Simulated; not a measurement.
# HC2: a trial structure relaxed

Where does this trial cell of HC2 go when cell and atoms are let free?

Method: DFT PBE+D3(BJ), scalar-relativistic, plane waves, PAW.

## Step 1: The starting structure

Symmetry: P6/mmm, No. 191, hexagonal system. The conventional cell has a = 3.260 Å, b = 3.260 Å, c = 3.648 Å, α = 90.00°, β = 90.00°, γ = 120.00°. H (site symmetry 6/mmm) has 2 C at 1.24 Å in its first shell of neighbours. Around C (site symmetry 6mm) lie 1 C at 1.17 Å and 1 H at 1.24 Å.

As a file:

```cif
data_structure
_symmetry_space_group_name_H-M 'P 1'
_symmetry_Int_Tables_number 1
_cell_length_a 3.2598
_cell_length_b 3.2598
_cell_length_c 3.6479
_cell_angle_alpha 90.000
_cell_angle_beta 90.000
_cell_angle_gamma 120.000
_cell_volume 33.57
loop_
_atom_site_label
_atom_site_type_symbol
_atom_site_fract_x
_atom_site_fract_y
_atom_site_fract_z
_atom_site_occupancy
H1 H 0.00000 0.00000 0.00000 1
C1 C 0.00000 0.00000 0.66044 1
C2 C 0.00000 0.00000 0.33956 1
```

Recipe of the guess: random cell by space group and Wyckoff sites (P6/mmm, No. 191). Lengths come from tabulated atomic sizes and are only a guess.

## Step 2: A first look at the guess

Input file input.yaml:

```yaml
crystal:
  lattice:
    - [3.25982806, 0.0, 0.0]
    - [-1.62991403, 2.82309391, 0.0]
    - [0.0, 0.0, 3.647878]
  atoms:
    - { symbol: H, position: [0.0, 0.0, 0.0] }
    - { symbol: C, position: [0.0, 0.0, 0.66044159] }
    - { symbol: C, position: [0.0, 0.0, 0.33955841] }
basis:
  ecutwfc: 420
kpoints:
  mp_grid: { grid: [6, 6, 6] }
hamiltonian:
  xc: pbe
  dispersion: d3bj
scf:
  occupations: { method: gaussian, width: 0.1 }
  lower_state_search: "off"
output:
  forces: true
  stress: true
  eigenvalues: true
```

Command:

```
> dft run input.yaml --threads 1 --pin off --max-ram 2560MiB --backend cpu --events-out ev --progress --plain --runs-dir out
```

The program printed (excerpt; [...] marks lines left out):

```text
Warning: RAYON_NUM_THREADS=1 ignored (pool sized by the plan → 1); use --threads N
[...]
Pseudopotentials: kind: paw
Pseudopotential: H, paw, valence charge 1, recommended cutoff 420 eV (normal), H.paw
Pseudopotential: C, paw, valence charge 4, recommended cutoff 420 eV (normal), C.paw
Functional definition: PBE
[...]
Crystal: 3 atoms, lattice volume = 33.571 Å³
Basis set: ecut = 420 eV, 673 PW (Γ), exchange–correlation on 48×48×50 points (8 copies of the dense FFT grid, shifted against one another)
Bands: 9, of which v1, the nominal top of the filled ones, is band 5 counted from 1 (4 counted from 0)
Symmetry: 24 space group operations
Space group: P6/mmm (ITA 191), of the structure as read, at distance tolerance 3.2e-5 Å
[...]
SCF converged after 7 iterations
Free energy (F): -511.786825 eV
[...]
E sigma→0 (E₀):  -511.780128 eV
Entropy (-TS):   -0.013393 eV (-4.464 meV/atom)
Fermi energy:    -0.163803 eV
[...]
--- Forces (eV/Å), atoms counted from 1 ---
  atom   1  H     -0.00000000    -0.00000000     0.00000000
  atom   2  C      0.00000000     0.00000000     5.37396360
  atom   3  C      0.00000000    -0.00000000    -5.37396360
[...]
--- Stress (GPa, compression-positive) ---
        1.677361       0.000000      -0.000000
        0.000000       1.677361       0.000000
       -0.000000       0.000000      53.496693
  P = ⅓ Tr σ = 18.9505 GPa (189.505 kbar)
--- Band table (eV; the first three rows and the last of 28) ---
  k-point 0: bands = ["-13.8045", "-7.7879", "-2.5526", "-0.3758", "-0.3758", "7.8419", "9.0260", "9.0260", "14.2683"]
[...]
```

It took 1.5 s on 1 thread of Intel Xeon at 2.50GHz (Skylake/Cascade Lake), shared host; peak memory 0.28 GiB.

The probe gives pressure 19.0 GPa, largest force 5.37 eV/Å, gap on this mesh none (metal). A cheap, loose relaxation comes first.

## Step 3: Spin check on a coarse mesh

Edit input.yaml of step 2 so:

```diff
@@ -7,4 +7,4 @@
     - { symbol: H, position: [0.0, 0.0, 0.0] }
-    - { symbol: C, position: [0.0, 0.0, 0.66044159] }
-    - { symbol: C, position: [0.0, 0.0, 0.33955841] }
+    - { symbol: C, position: [0.0, 0.0, 0.66044159], spin: 1.0 }
+    - { symbol: C, position: [0.0, 0.0, 0.33955841], spin: 1.0 }
 basis:
@@ -23 +23,4 @@
   eigenvalues: true
+  populations: true
+magnetization:
+  spin_polarized: true
```

Command:

```
> dft run input.yaml --threads 1 --pin off --max-ram 2560MiB --backend cpu --events-out ev --progress --plain --runs-dir out
```

The program printed (excerpt; [...] marks lines left out):

```text
[...]
SCF converged after 18 iterations
Magnetization: 0.2458 μB (4.6229 up, 4.3771 down)
Absolute magnetization: 0.2499 μB (∫|ρ↑−ρ↓|, with the PAW one-centre terms)
Spin contamination: 0.0007 ħ² per cell (⟨S²⟩ above its minimum at these occupations)
Per-site moments (μB) at R_I (Å): [(0.00525835068059178, 0.5109504070910167), (0.040438671160270605, 0.4828488608179665), (0.040438671160270605, 0.4828488608179665)]
[...]
       -0.000000       0.000000      55.883672
  P = ⅓ Tr σ = 19.5077 GPa (195.077 kbar)
--- Band table (eV; the first three rows and the last of 56) ---
  k-point 0 ↑: bands = ["-13.8967", "-7.8489", "-2.6720", "-0.4668", "-0.4668", "7.8150", "8.9263", "8.9263", "14.2182", "16.4911"]
[...]
--- Löwdin populations: 3 sites ---
  site symbol       q [e]    m [muB]
     0      H      0.7857    -0.0048
     1      C      4.0460     0.1215
     2      C      4.0460     0.1215
  spilling = 0.013595 (of n_electrons = 9.000000)
```

Run time: 5.5 s. Hardware: 1 thread of Intel Xeon at 2.50GHz (Skylake/Cascade Lake), shared host; peak memory 0.29 GiB.

Per atom:

```tsv
atom	moment in the atom's sphere (μB)	Löwdin electrons
H1	0.01	0.79
C2	0.04	4.05
C3	0.04	4.05
```

The same cell is solved with trial moments on C. The largest site moment that stays is 0.04 μB and the cell's total 0.25 μB. The workflow keeps spin only above 0.25 μB on a site, so the next run goes without spin.

(Continued in part 2 of 3.)
